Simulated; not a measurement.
Task: the interaction energy of a dimer with the counterpoise correction of CH3BrSi, SMILES C[Si]Br, with the program through its Python package. Give the script and its output. Level of theory (for the species named): Hartree-Fock, def2-SVP basis, multiplicity 1.

```
atom    x (Å)    y (Å)    z (Å)
   C  -0.4106   0.3475  -0.2052
  Si   0.0845  -0.7501   1.1241
  Br   2.0296  -1.5965   0.5728
   H   0.3238   1.2254  -0.3606
   H  -1.4317   0.8259  -0.0029
   H  -0.5535  -0.1162  -1.1744
```

The script, `ch3brsi_dimer.py`:
```python
# -*- coding: utf-8 -*-
"""Interaction energy of two CH3BrSi molecules, with the counterpoise correction."""

import dft as az

FIRST = [
    ("C", (-0.4176, 0.3582, -0.1975)),
    ("Si", (0.0775, -0.7394, 1.1318)),
    ("Br", (2.0226, -1.5858, 0.5805)),
    ("H", (0.3168, 1.2361, -0.3529)),
    ("H", (-1.4387, 0.8366, 0.0048)),
    ("H", (-0.5605, -0.1055, -1.1667)),
]
SECOND = [
    ("C", (-2.4328, -2.9331, 0.4299)),
    ("Si", (-2.062, -3.5824, 2.0602)),
    ("Br", (-2.7698, -2.1081, 3.5194)),
    ("H", (-3.5639, -2.7788, 0.2539)),
    ("H", (-2.0808, -3.6409, -0.3992)),
    ("H", (-1.9455, -2.0008, 0.169)),
]

def energy(atoms, ghosts=()):
    molecule = az.Crystal.molecule()
    for symbol, xyz in atoms:
        molecule = molecule.atom(symbol, xyz)
    calc = (
        molecule.calculation()
        .basis(gaussian="def2-SVP")  # the orbital basis, by name
        .functional("HF")
    )
    deck = calc.input()
    if ghosts:
        deck = deck.set(az.key.basis.gaussian.ghost_atoms, [{"symbol": s, "position_ang": list(xyz)} for s, xyz in ghosts])
    return az.Session.from_dict(deck).plan().execute().report["free_energy_ev"]

# monomers in their own basis and in the basis of the dimer
both = energy(FIRST + SECOND)
alone = energy(FIRST) + energy(SECOND)
ghosted = energy(FIRST, SECOND) + energy(SECOND, FIRST)
print(f"dimer {both:.6f} eV")
print(f"interaction, uncorrected   {(both - alone):8.3f} eV")
print(f"interaction, counterpoise  {(both - ghosted):8.3f} eV")
print(f"basis-set superposition    {(alone - ghosted):8.3f} eV")
```

Running `python ch3brsi_dimer.py` prints:
```text
dimer -157854.221032 eV
interaction, uncorrected      0.281 eV
interaction, counterpoise     0.318 eV
basis-set superposition       0.036 eV
```

Uncorrected it is 0.281 eV, with the counterpoise correction 0.318 eV; the difference, 0.037 eV, is the superposition error. In this basis both values are repulsive.

Caveats:
- Total energies depend on the basis set; only differences at equal settings carry meaning.
- The dimer is a generated trial pose of unrelaxed monomers, not a minimum, so the figure is no binding energy, and the basis set is small.
- Hartree-Fock leaves correlation out, so bond, atomisation and ionisation energies come out well too low.
- This level lacks the dispersion part of the attraction (electrostatics and induction are there), which can decide the sign where the interaction is weak.
- Finished in 16 s on 1 thread of Arm Neoverse V1, on a shared host, peak memory 0.48 GiB.
